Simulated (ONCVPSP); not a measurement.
**Pseudopotential generation for chlorine: ONCV, PBE**

Do these settings give a usable potential? It is generated, then checked for transferability, scattering, ghosts and hardness.

Method: ONCVPSP 4.0.1, PBE, scalar-relativistic.

### 1 The atom and the settings

The settings as typed:

- element: chlorine (Cl, Z = 17)
- type: optimised norm-conserving Vanderbilt (ONCV)
- frozen core: [Ne]
- valence charge: 7
- reference configuration: 3s2 3p5
- partial waves: 3s: rc 1.05 bohr, ncon 4, nbas 9, qcut 5.3 1/bohr, 1 projector; 3p: rc 1.55 bohr, ncon 4, nbas 8, qcut 6 1/bohr, 3 projectors, debl 1.9 Ha; d scattering state at 0.44 Ha: rc 1.35 bohr, ncon 4, nbas 7, qcut 7.1 1/bohr, 3 projectors, debl 0.7 Ha
- local potential: polynomial inside 0.85 bohr (lpopt 5, dvloc0 0 Ha)
- core correction: polynomial model core, fcfact 0.4

The outer shells as boxes (Hund's rule for the drawing; the calculation is spin-unpolarised):

```
[Ne] core
3s [↑↓]
3p [↑↓][↑↓][↑ ]
```

### 2 The generation run

The input, Cl.dat:

```
# ATOM AND REFERENCE CONFIGURATION
# atsym  z   nc   nv     iexc    psfile
  Cl 17.00    3    2        4      upf
#
#   n    l    f
    1    0    2.00
    2    0    2.00
    2    1    6.00
    3    0    2.00
    3    1    5.00
#
# PSEUDOPOTENTIAL AND OPTIMIZATION
# lmax
    2
#
#   l,   rc,      ep,       ncon, nbas, qcut
    0    1.05    0.00    4    9    5.30
    1    1.55    0.00    4    8    6.00
    2    1.35    0.44    4    7    7.10
#
# LOCAL POTENTIAL
# lloc, lpopt,  rc(5),   dvloc0
    4    5    0.85    0.00
#
# VANDERBILT-KLEINMAN-BYLANDER PROJECTORs
# l, nproj, debl
    0    1    3.50
    1    3    1.90
    2    3    0.70
#
# MODEL CORE CHARGE
# icmod, fcfact, rcfact
    1    0.40    0.00
#
# LOG DERIVATIVE ANALYSIS
# epsh1, epsh2, depsh
   -2.00    5.00    0.02
#
# OUTPUT GRID
# rlmax, drl
    6.00    0.01
#
# TEST CONFIGURATIONS
# ncnf
    4
# nvcnf
#   n    l    f
    2
    3    0    2.00
    3    1    4.00
#
    2
    3    0    2.00
    3    1    3.00
#
    2
    3    0    2.00
    3    1    2.00
#
    2
    3    0    2.00
    3    1    1.00
#
```

Started as:

```sh
$ oncvpsp.x < Cl.dat > Cl.out
```

Output in Cl.out (without the consistency checks and plot data):

```text
ONCVPSP  (Optimized Norm-Conservinng Vanderbilt PSeudopotential)
scalar-relativistic version 4.0.1

#   n    l    f        energy (Ha)
    1    0    2.00    -1.0110868E+02
    2    0    2.00    -9.2864454E+00
    2    1    6.00    -7.0422518E+00
    3    0    2.00    -7.6041725E-01
    3    1    5.00    -3.1586689E-01

Reference configufation results
  iterations    23
  all-electron total energy (Ha)   -4.61433302D+02

Begin loop to  construct optimized pseudo wave functions
and semi-local pseudopoentials for all angular momenta

Calculating optimized projector #   1

 for l=   0

    Fraction of norm inside rc  0.194371
    Optimizing pswf for qcut=   5.29 a_B^-1,  ecut=  13.97 Ha
    Residual kinetic energy error=  2.42D-03 Ha

    Energy error per electron        Cutoff
         Ha          eV             Ha
         0.01000     0.27211       10.82
         0.00100     0.02721       28.05
         0.00010     0.00272      198.33
         0.00001     0.00027      239.55

   Wellstate for l =  1  n =  5
     eigenvalue =   1.5841
     asymptotic potential =   2.0841
     half-point radius =  4.3133

   Wellstate for l =  1  n =  5
     eigenvalue =   3.4841
     asymptotic potential =   3.9841
     half-point radius =  2.9106

Calculating optimized projector #   1

 for l=   1

    Fraction of norm inside rc  0.414520
    Optimizing pswf for qcut=   6.01 a_B^-1,  ecut=  18.05 Ha
    Residual kinetic energy error=  5.60D-05 Ha

    Energy error per electron        Cutoff
         Ha          eV             Ha
         0.01000     0.27211        5.25
         0.00100     0.02721        7.52
         0.00010     0.00272       16.51
         0.00001     0.00027       61.20

Calculating optimized projector #   2

 for l=   1

    Fraction of norm inside rc  0.094898
    Optimizing pswf for qcut=   6.01 a_B^-1,  ecut=  18.05 Ha
    Residual kinetic energy error=  6.95D-05 Ha

    Energy error per electron        Cutoff
         Ha          eV             Ha
         0.01000     0.27211        5.90
         0.00100     0.02721        8.31
         0.00010     0.00272       17.06
         0.00001     0.00027       33.23

Calculating optimized projector #   3

 for l=   1

    Fraction of norm inside rc  0.109761
    Optimizing pswf for qcut=   6.01 a_B^-1,  ecut=  18.05 Ha
    Residual kinetic energy error=  4.17D-04 Ha

    Energy error per electron        Cutoff
         Ha          eV             Ha
         0.01000     0.27211        8.43
         0.00100     0.02721       13.72
         0.00010     0.00272       76.22
         0.00001     0.00027      137.29

   Wellstate for l =  2  n =  3
     eigenvalue =   0.4400
     asymptotic potential =   0.9400
     half-point radius =  2.9052

   Wellstate for l =  2  n =  4
     eigenvalue =   1.1400
     asymptotic potential =   1.6400
     half-point radius =  3.8733

   Wellstate for l =  2  n =  5
     eigenvalue =   1.8400
     asymptotic potential =   2.3400
     half-point radius =  4.4403

Calculating optimized projector #   1

 for l=   2

    Fraction of norm inside rc  0.254807
    Optimizing pswf for qcut=   7.11 a_B^-1,  ecut=  25.28 Ha
    Residual kinetic energy error=  2.03D-03 Ha

    Energy error per electron        Cutoff
         Ha          eV             Ha
         0.01000     0.27211       19.55
         0.00100     0.02721       30.58
         0.00010     0.00272       86.05
         0.00001     0.00027      100.84

Calculating optimized projector #   2

 for l=   2

    Fraction of norm inside rc  0.184742
    Optimizing pswf for qcut=   7.11 a_B^-1,  ecut=  25.28 Ha
    Residual kinetic energy error=  2.55D-03 Ha

    Energy error per electron        Cutoff
         Ha          eV             Ha
         0.01000     0.27211       20.74
         0.00100     0.02721       28.19
         0.00010     0.00272       57.43
         0.00001     0.00027      124.26

Calculating optimized projector #   3

 for l=   2

    Fraction of norm inside rc  0.123365
    Optimizing pswf for qcut=   7.11 a_B^-1,  ecut=  25.28 Ha
    Residual kinetic energy error=  3.56D-03 Ha

    Energy error per electron        Cutoff
         Ha          eV             Ha
         0.01000     0.27211       21.62
         0.00100     0.02721       29.42
         0.00010     0.00272       56.30
         0.00001     0.00027      131.17

Construct Vanderbilt / Kleinmman-Bylander projectors

B matrix Hermiticity error, ll=   1
   1   2   -9.5840E-05
   1   3   -2.2502E-04
   2   3   -8.4019E-05

  Orthonormal projector coefficients  1.3027E+01  5.8220E+00  5.6289E-01

B matrix Hermiticity error, ll=   2
   1   2    2.9327E-05
   1   3   -5.3736E-05
   2   3    2.6186E-05

  Orthonormal projector coefficients -7.3471E+01 -7.2286E+00 -5.5489E+00

Model core correction analysis
  based on d2Exc/dn_idn_j

d2excae - all-electron derivatives

   -2.573566D-02   -1.765598D-02
   -1.846046D-02   -1.287367D-02

d2excps - pseudofunction derivatives with no core correction

   -2.749394D-02   -1.906549D-02
   -1.987220D-02   -1.384410D-02

rms 2nd derivative error    1.415363E-03

Polynomial model core charge

d2excps - pseudofunction derivatives with core correction

   -2.611447D-02   -1.805933D-02
   -1.886386D-02   -1.313932D-02

rms 2nd derivative error    3.672511E-04

Pseudoatom total energy  -14.992561

Diagnostic tests using Vanderbilt-Kleinman-Bylander pseudopotentials
  1 or more projectors used as specified by nproj input data

   l    rcore       rmatch      e in        delta e   norm test  slope test

   0   1.0538560   1.0858534  -0.7604173   0.0000014   1.0000077   0.9999891

   1   1.5547123   1.6019167  -0.3158669  -0.0000022   1.0000402   1.0000647
   1   1.5547123   1.6019167   1.5841331   0.0000008   1.0001800   1.0001800
   1   1.5547123   1.6019167   3.4841331   0.0000447   1.0002467   1.0002467

   2   1.3548664   1.3960031   0.4400000   0.0000141   1.0000832   1.0000832
   2   1.3548664   1.3960031   1.1400000   0.0000145   1.0001098   1.0001098
   2   1.3548664   1.3960031   1.8400000   0.0000100   1.0001452   1.0001452

 Testing for bound ghosts
   n   l    E NL Schr. Eq   E Basis Diag.   E Cutoff

       0                       -1.190057    233.73  WARNING - GHOST(-)
   1   0       -0.760416       -0.715645    233.73

   2   1       -0.315869       -0.306565    162.94

       2                       -5.915194    186.70  WARNING - GHOST(-)

 Testing for highly-localized positive-energy ghosts
       l    <radius>/rc     E Basis Diag.   E Cutoff

Test configuration 0

   n   l     f        eae           eps        diff
   1   0  2.0000 -101.10868280
   2   0  2.0000   -9.28644538
   2   1  6.0000   -7.04225176
   3   0  2.0000   -0.76041725   -0.76041587    1.38D-06
   3   1  5.0000   -0.31586689   -0.31586910   -2.21D-06

    Total energies and differences
      AE_ref= -4.61433302D+02  AE_tst= -4.61433302D+02  dif=  0.00D+00
      PS_ref= -1.49925608D+01  PS_tst= -1.49925608D+01  dif=  2.13D-14
      PSP excitation error= -2.13D-14

Test configuration 1

   n   l     f        eae           eps        diff
   1   0  2.0000 -101.58997250
   2   0  2.0000   -9.75782389
   2   1  6.0000   -7.51474620
   3   0  2.0000   -1.17943899   -1.17996477   -5.26D-04
   3   1  4.0000   -0.71388463   -0.71433282   -4.48D-04

    Total energies and differences
      AE_ref= -4.61433302D+02  AE_tst= -4.60923400D+02  dif=  5.10D-01
      PS_ref= -1.49925608D+01  PS_tst= -1.44824225D+01  dif=  5.10D-01
      PSP excitation error= -2.35D-04

Test configuration 2

psatom: WARNING lschvkbb convergence error n,l,iter=   1   0  51
ea(ii),et,emin,emax -1.596626E+00 -1.617797E+00 -1.617797E+00 -1.617797E+00
run_config: WARNING for fully non-local PS atom, stg. 1
 WARNING no output for configuration 3

Test configuration 3

psatom: WARNING lschvkbb convergence error n,l,iter=   1   0  35
ea(ii),et,emin,emax -1.588933E+00 -1.621746E+00 -1.621746E+00 -1.621746E+00
run_config: WARNING for fully non-local PS atom, stg. 1
 WARNING no output for configuration 4

Test configuration 4

psatom: WARNING lschvkbb convergence error n,l,iter=   1   0  27
ea(ii),et,emin,emax -1.581290E+00 -1.625709E+00 -1.625709E+00 -1.625709E+00
run_config: WARNING for fully non-local PS atom, stg. 1
 WARNING no output for configuration 5
```

Run time: 3.4 s. Hardware: 1 thread of Intel Xeon Platinum 8488C, shared host.

Partial waves on a coarse radial grid (AE all-electron, PS pseudo):

| r (bohr) | 3p AE | 3p PS | 3s AE | 3s PS |
| --- | --- | --- | --- | --- |
| 0.078 | -0.1407 | 0.0063 | 0.1730 | 0.0244 |
| 0.155 | -0.2987 | 0.0245 | -0.1463 | 0.0503 |
| 0.232 | -0.3593 | 0.0539 | -0.3752 | 0.0826 |
| 0.310 | -0.3286 | 0.0941 | -0.4348 | 0.1261 |
| 0.388 | -0.2363 | 0.1436 | -0.3613 | 0.1795 |
| 0.465 | -0.1129 | 0.2002 | -0.2125 | 0.2405 |
| 0.542 | 0.0224 | 0.2628 | -0.0307 | 0.3110 |
| 0.620 | 0.1581 | 0.3301 | 0.1579 | 0.3921 |
| 0.698 | 0.2842 | 0.3988 | 0.3332 | 0.4768 |
| 0.775 | 0.3950 | 0.4656 | 0.4842 | 0.5577 |
| 0.852 | 0.4908 | 0.5293 | 0.6096 | 0.6363 |
| 0.930 | 0.5721 | 0.5888 | 0.7105 | 0.7152 |
| 1.008 | 0.6381 | 0.6420 | 0.7861 | 0.7862 |
| 1.085 | 0.6888 | 0.6870 | 0.8380 | 0.8380 |
| 1.162 | 0.7265 | 0.7233 | 0.8700 | 0.8700 |
| 1.240 | 0.7528 | 0.7505 | 0.8851 | 0.8851 |
| 1.318 | 0.7687 | 0.7677 | 0.8857 | 0.8857 |
| 1.395 | 0.7758 | 0.7755 | 0.8749 | 0.8749 |
| 1.472 | 0.7755 | 0.7754 | 0.8552 | 0.8552 |
| 1.550 | 0.7691 | 0.7691 | 0.8282 | 0.8282 |
| 1.628 | 0.7577 | 0.7576 | 0.7961 | 0.7961 |
| 1.705 | 0.7424 | 0.7424 | 0.7609 | 0.7609 |
| 1.782 | 0.7241 | 0.7241 | 0.7234 | 0.7234 |
| 1.860 | 0.7032 | 0.7031 | 0.6842 | 0.6842 |
| 1.938 | 0.6804 | 0.6804 | 0.6445 | 0.6445 |
| 2.015 | 0.6568 | 0.6568 | 0.6056 | 0.6056 |

Densities times 4π (e/bohr³); a dash where the program caps the true core:

| r (bohr) | pseudo valence | true core | model core |
| --- | --- | --- | --- |
| 0.078 | 0.2287 | – | 38.72 |
| 0.232 | 0.5234 | – | 36.93 |
| 0.388 | 1.113 | – | 29.83 |
| 0.542 | 1.834 | 34.49 | 18.59 |
| 0.698 | 2.565 | 9.263 | 8.073 |
| 0.852 | 3.045 | 2.436 | 2.432 |
| 1.008 | 3.245 | 0.6267 | 0.6267 |
| 1.162 | 3.058 | 0.1644 | 0.1644 |
| 1.318 | 2.6 | 0.04252 | 0.04252 |
| 1.472 | 2.063 | 0.01128 | 0.01128 |
| 1.628 | 1.561 | 0.002955 | 0.002955 |
| 1.782 | 1.155 | 0.0007937 | 0.0007937 |
| 1.938 | 0.8376 | 0.0002116 | 0.0002116 |

### 3 The configuration tests of the same run

3 tests gave no usable energy difference (3s2 3p3; 3s2 3p2; 3s2 3p1).

Excitation and ionisation energies from 3s2 3p5, with the error of the potential.

```tsv
valence configuration	charge	ΔE all-electron (eV)	error AE − PS (meV)
3s2 3p4	+1	13.875	-6.4
```

### 4 Does it scatter like the atom?

Taken from the files of the generation run. The phase is arctan(r·R′/R) of the radial function R, unwrapped, with energies in Ha. A pole is an energy at which the radial function vanishes at the test radius. The pseudo phase is shifted by a multiple of π to meet the all-electron one at the reference energy. Levels narrower than the energy grid can be missing from the poles. The last column is the largest difference on the grid between −0.5 and +0.5 Ha.

| channel | radius (bohr) | reference (Ha) | poles AE | poles PS | window around the reference with phases within 0.05 rad (Ha) | largest difference near zero (rad) |
| --- | --- | --- | --- | --- | --- | --- |
| s | 1.07 | -0.76 | none | -1.18 | above -1.1 | 0.029 |
| p | 1.57 | -0.32 | 1.84 | 1.84 | the whole range | 0.000 |
| d | 1.37 | 0.44 | 3.25 | 3.25 | the whole range | 0.000 |

Phases (rad) along the scan:

| E (Ha) | s AE | s PS | d AE | d PS |
| --- | --- | --- | --- | --- |
| -1.98 | 0.453 | 3.500 | 1.031 | 1.031 |
| -1.62 | 0.281 | 3.325 | 0.957 | 0.957 |
| -1.26 | 0.080 | 3.030 | 0.854 | 0.854 |
| -0.90 | -0.137 | -0.132 | 0.706 | 0.706 |
| -0.54 | -0.351 | -0.347 | 0.481 | 0.481 |
| -0.18 | -0.547 | -0.530 | 0.150 | 0.150 |
| 0.18 | -0.713 | -0.688 | -0.268 | -0.268 |
| 0.54 | -0.850 | -0.819 | -0.661 | -0.661 |
| 0.90 | -0.962 | -0.928 | -0.947 | -0.947 |
| 1.26 | -1.051 | -1.018 | -1.139 | -1.139 |
| 1.62 | -1.125 | -1.093 | -1.270 | -1.270 |
| 1.98 | -1.186 | -1.155 | -1.365 | -1.365 |
| 2.34 | -1.236 | -1.208 | -1.437 | -1.437 |
| 2.70 | -1.279 | -1.254 | -1.496 | -1.496 |
| 3.06 | -1.316 | -1.293 | -1.546 | -1.546 |
| 3.42 | -1.348 | -1.327 | -1.592 | -1.592 |
| 3.78 | -1.377 | -1.357 | -1.637 | -1.637 |
| 4.14 | -1.401 | -1.384 | -1.681 | -1.681 |
| 4.50 | -1.424 | -1.408 | -1.730 | -1.730 |
| 4.86 | -1.444 | -1.430 | -1.787 | -1.786 |

### 5 Plane-wave cutoff and ghosts

From the same output: the cutoffs (Ha) at which the residual kinetic energy of the hardest occupied pseudo-wave falls to 1 and 0.1 mHa per electron are 28 Ha and 198 Ha.

The program's own ghost test: GHOST(-) flagged for s at -32.4 eV, d at -161.0 eV; no localised positive-energy state flagged.

Cutoff (Ha) at which the first wave of each channel reaches a given error (Ha per electron):

| error | s | p | d |
| --- | --- | --- | --- |
| 1.0e-02 | 10.8 | 5.2 | 19.6 |
| 3.2e-03 | 13.3 | 6.3 | 23.6 |
| 1.0e-03 | 28.0 | 7.5 | 30.6 |
| 3.2e-04 | 125.3 | 13.0 | 72.6 |
| 1.0e-04 | 198.3 | 16.5 | 86.1 |
| 3.2e-05 | 216.9 | 25.4 | 93.6 |
| 1.0e-05 | 239.5 | 61.2 | 100.8 |

### 6 Summary of results

```
                                                quantity                                     value
  cutoffs for 1 and 0.1 mHa per electron, occupied waves                          28 Ha and 198 Ha
                                            bound ghosts           s at -32.38 eV, d at -160.96 eV
                                          GHOST(+) flags                        none at low energy
                            largest test error (AE − PS)  -6.4 meV, for 3s2 3p4 (3 tests unsolved)
largest phase difference near zero energy, channels read                                 0.029 rad
 rms error of d²Exc/dn², without and with the model core                         1.42 and 0.37 mHa
```

A bound ghost (s, d) makes it unfit for use: electrons can fall into a state that the atom doesn't have. The worst unpolarised test, 3s2 3p4, is off by 6.4 meV on 13.9 eV; by total energies transferability rates as good where solved. Atomic tests can pass in spite of a ghost, since they solve only for the levels asked. Of the tests 3 gave no usable energy difference, which is a warning in itself. The tighter tolerance needs 198 Ha, and converged work needs a cutoff nearer that. At the looser tolerance the 3s wave is the slowest; 3p needs 8 Ha. Near zero energy the phases of the channels with partial waves agree within 0.029 rad. The pseudo curves have a pole with no partner nearby in the atom's: s at -1.18 Ha. All of this concerns the isolated atom, not yet a solid.
